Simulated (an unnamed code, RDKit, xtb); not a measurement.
# C6H6OP2: ranking a sample of isomers, part 2 of 2

Which of a sample of isomers of C6H6OP2 is the most stable in the gas at 298.15 K, and what are its properties? The sample is small against all isomers, and the most stable one of this formula need not be in it.

xtb, the unnamed code and PySCF; isolated molecules. Earlier steps stand in the parts before.

## Step 10: c445a at MP2/def2-TZVPP

The input, input.yaml:

```yaml
crystal:
  periodic: [false, false, false]
  atoms:
    - symbol: C
      position_ang: [0.675497, 1.888563, 0.951620]
    - symbol: C
      position_ang: [-0.158589, 0.668231, 0.613327]
    - symbol: C
      position_ang: [0.449211, -0.405912, -0.271885]
    - symbol: C
      position_ang: [-0.390185, -1.506011, -0.543177]
    - symbol: C
      position_ang: [-0.095121, -2.627997, -1.320666]
    - symbol: C
      position_ang: [2.387555, -1.615034, -1.813195]
    - symbol: O
      position_ang: [-1.300715, 0.544313, 1.041078]
    - symbol: P
      position_ang: [1.388807, -2.998647, -2.179528]
    - symbol: P
      position_ang: [2.099842, -0.184133, -0.860962]
    - symbol: H
      position_ang: [0.083801, 2.557342, 1.601699]
    - symbol: H
      position_ang: [1.614780, 1.597997, 1.465666]
    - symbol: H
      position_ang: [0.977087, 2.429729, 0.031137]
    - symbol: H
      position_ang: [-1.386983, -1.436656, -0.069234]
    - symbol: H
      position_ang: [-0.888369, -3.390000, -1.416746]
    - symbol: H
      position_ang: [3.395263, -1.647627, -2.269274]
basis:
  gaussian: {orbitals: def2-TZVPP}
correlation: {method: mp2, frozen_orbitals: {H: 0, C: 1, P: 5, O: 1}}
```

Run with:

```sh
$ dft run input.yaml --threads 2 --pin off --max-ram 5220MiB --events-out events.jsonl --progress --plain --runs-dir runs
```

The log of the run:

```text
Warning: RAYON_NUM_THREADS=2 ignored (pool sized by the plan → 2); use --threads N
Functional definition: HF
  name "HF"
  exchange = exact_x
  correlation = 0
2345 factors; integrals over basis functions are off by at most 9.4e-4 eV
mean field evaluation 1: about -26854.0821 eV, gradient 4.9e1 eV
mean field evaluation 2: about -26854.7092 eV, gradient 4.9e1 eV
mean field evaluation 4: about -26861.1487 eV, gradient 7.3e0 eV
mean field evaluation 8: about -26861.3481 eV, gradient 7.4e-1 eV
mean field evaluation 16: about -26861.3517 eV, gradient 1.6e-5 eV
mean field -26861.35168834 eV, -987.1364672683 hartree, gradient 3.0e-6 eV, S^2 0.000000; 1 other end points of the search recorded, 0 dependent functions left out; unrestricted orbitals would lower it
17 core orbitals not correlated: weight in the atoms' cores, before any rotation towards them, 1.000 or more for the frozen orbitals, at most 0.000 for the correlated occupied ones
reference -26861.35168834 eV, -987.1364672683 hartree; 23, 23 occupied and 345, 345 virtual orbitals, 2345 factors
second order -40.25725092 eV of doubles, -0.00000000 eV of singles
Total energy: -26901.60893926 eV, -988.6158939524 hartree
```

Run time: 53 s. Hardware: 2 threads of Intel Xeon at 2.70GHz, shared host; peak memory 1.7 GiB.

## Step 11: c238a at CCSD(T)/def2-SVP

The input, input.yaml:

```yaml
crystal:
  periodic: [false, false, false]
  atoms:
    - symbol: C
      position_ang: [-0.983620, 1.699742, 0.707169]
    - symbol: C
      position_ang: [0.047424, 1.030590, -0.184104]
    - symbol: C
      position_ang: [0.930341, -0.056015, 0.399733]
    - symbol: C
      position_ang: [2.935764, -1.920117, 0.124880]
    - symbol: C
      position_ang: [2.798414, -2.291181, 1.471429]
    - symbol: C
      position_ang: [1.886811, -1.738122, 2.378692]
    - symbol: O
      position_ang: [0.172073, 1.356506, -1.359979]
    - symbol: P
      position_ang: [2.060146, -0.715614, -0.793232]
    - symbol: P
      position_ang: [0.709689, -0.476883, 2.094205]
    - symbol: H
      position_ang: [-1.524892, 2.458099, 0.113672]
    - symbol: H
      position_ang: [-1.700819, 0.956525, 1.112420]
    - symbol: H
      position_ang: [-0.500962, 2.180829, 1.582688]
    - symbol: H
      position_ang: [3.705053, -2.455663, -0.459299]
    - symbol: H
      position_ang: [3.465766, -3.087298, 1.848374]
    - symbol: H
      position_ang: [1.894520, -2.132991, 3.409504]
basis:
  gaussian: {orbitals: def2-SVP}
correlation: {method: ccsd_t, frozen_orbitals: {H: 0, C: 1, P: 5, O: 1}}
```

Run with:

```sh
$ dft run input.yaml --threads 2 --pin off --max-ram 5220MiB --events-out events.jsonl --progress --plain --runs-dir runs
```

The log of the run, cut to the lines that bear on the results:

```text
Warning: RAYON_NUM_THREADS=2 ignored (pool sized by the plan → 2); use --threads N
[... 2 set-up lines as earlier in the session ...]
[...]
1637 factors; integrals over basis functions are off by at most 1.2e-3 eV
[...]
mean field -26845.45163562 eV, -986.5521511083 hartree, gradient 1.8e-6 eV, S^2 0.000000; 0 other end points of the search recorded, 0 dependent functions left out; unrestricted orbitals would lower it
17 core orbitals not correlated: weight in the atoms' cores, before any rotation towards them, 1.000 or more for the frozen orbitals, at most 0.000 for the correlated occupied ones
reference -26845.45163562 eV, -986.5521511083 hartree; 23, 23 occupied and 124, 124 virtual orbitals, 1637 factors
second order -32.74063002 eV of doubles, -0.00000000 eV of singles
cycle   1  -32.78397095 eV  change   -4.3e-2 eV  update   1.7e-1
[...]
cycle  12  -34.14760793 eV  change   -1.5e-5 eV  update   9.5e-6
perturbative correction -1.62104821 eV, -0.0595724228 hartree
Total energy: -26881.22029176 eV, -987.8666249766 hartree
```

Run time: 1.9 min. Hardware: 2 threads of Intel Xeon at 2.70GHz, shared host; peak memory 1.7 GiB.

For c445a, c238a, c936a, c854a, c747a the log finds that unrestricted Hartree-Fock orbitals lie lower, a sign to watch the closed-shell reference there.

## Step 12: The ranking

Energies in kcal/mol from c445a; G adds the thermal terms to the CCSD(T)/def2-SVP + MP2/def2-TZVPP - MP2/def2-SVP energy. The columns left of the relaxed level are at the tight-binding geometries.

| label | SMILES | spin | GFN2-xTB | HF/STO-3G | r2SCAN-D4/def2-SVP | PBE-D3(BJ)/def2-SVP | HF/def2-SVP | MP2/def2-SVP | CCSD(T)/def2-SVP + MP2/def2-TZVPP - MP2/def2-SVP | G | share at equilibrium | T1 |
| --- | --- | --- | --- | --- | --- | --- | --- | --- | --- | --- | --- | --- |
| c445a | CC(=O)c1ccpcp1 | singlet | 0.0 | 0.0 | 0.0 | 0.0 | 0.0 | 0.0 | 0.0 | 0.0 | 96.5 % | 0.015 |
| c238a | CC(=O)c1pcccp1 | singlet | -1.2 | 3.3 | 3.2 | 2.3 | 3.0 | 2.2 | 2.3 | 2.2 | 2.3 % | 0.015 |
| c936a | CC(=O)c1cpccp1 | singlet | 0.6 | -1.2 | 3.1 | 2.6 | 3.2 | 2.8 | 2.9 | 2.7 | 1.0 % | 0.015 |
| c854a | Cc1cpc(C=O)pc1 | singlet | 2.2 | 4.4 | 5.8 | 4.9 | 5.0 | 3.9 | 4.6 | 3.9 | 0.1 % | 0.016 |
| c747a | Cc1cpcc(C=O)p1 | singlet | 4.5 | 2.4 | 6.9 | 6.3 | 7.2 | 5.2 | 6.6 | 5.7 | < 0.1 % | 0.015 |

Lowest found: c445a, `CC(=O)c1ccpcp1`, a singlet. Bond lengths: C1–C2 1.516 Å, C2–C3 1.519 Å, C3–C4 1.410 Å, C4–C5 1.397 Å, C2–O7 1.226 Å, C5–P8 1.754 Å, C6–P8 1.745 Å, C3–P9 1.767 Å, C6–P9 1.743 Å, C1–H10 1.105 Å, C1–H11 1.109 Å, C1–H12 1.110 Å, C4–H13 1.106 Å, C5–H14 1.104 Å, C6–H15 1.107 Å. Some angles: C1–C2–C3 118.6°, C1–C2–O7 121.1°, C3–C2–O7 120.3°, C2–C3–C4 115.2°, C2–C3–P9 118.7°, C4–C3–P9 126.2°, C3–C4–C5 127.5°, C4–C5–P8 128.4°, C5–P8–C6 102.3°, P8–C6–P9 132.2°.

```xyz
15

C     0.6755    1.8886    0.9516
C    -0.1586    0.6682    0.6133
C     0.4492   -0.4059   -0.2719
C    -0.3902   -1.5060   -0.5432
C    -0.0951   -2.6280   -1.3207
C     2.3876   -1.6150   -1.8132
O    -1.3007    0.5443    1.0411
P     1.3888   -2.9986   -2.1795
P     2.0998   -0.1841   -0.8610
H     0.0838    2.5573    1.6017
H     1.6148    1.5980    1.4657
H     0.9771    2.4297    0.0311
H    -1.3870   -1.4367   -0.0692
H    -0.8884   -3.3900   -1.4167
H     3.3953   -1.6476   -2.2693
```

## Step 13: What came out

The summary covers parts 1 to 2.

| quantity | value |
| --- | --- |
| lowest structure found | CC(=O)c1ccpcp1, singlet |
| next finalist | CC(=O)c1pcccp1, singlet, 2.2 kcal/mol higher in G |
| share at equilibrium, among the finalists | 96.5 % |
| funnel | 13 starts, 13 minima at GFN2-xTB, 14 screening runs, 6 relaxed, 5 ranked |

**Reading.** `CC(=O)c1ccpcp1` comes out lowest. The margin, 2.2 kcal/mol, is modest. r2SCAN-D4/def2-SVP, PBE-D3(BJ)/def2-SVP, HF/def2-SVP and MP2/def2-SVP already put its bonding pattern lowest among the structures in one piece; GFN2-xTB favours the singlet C=C/P=P/c1ccco1 (c126a, not a finalist); HF/STO-3G favours the singlet CC(=O)c1cpccp1. One minimum inside the window was never screened. Lowest found is not proven lowest: the search is finite, and each finalist counts with one conformer. Patterns outside the rules of the enumeration were met only by chance.
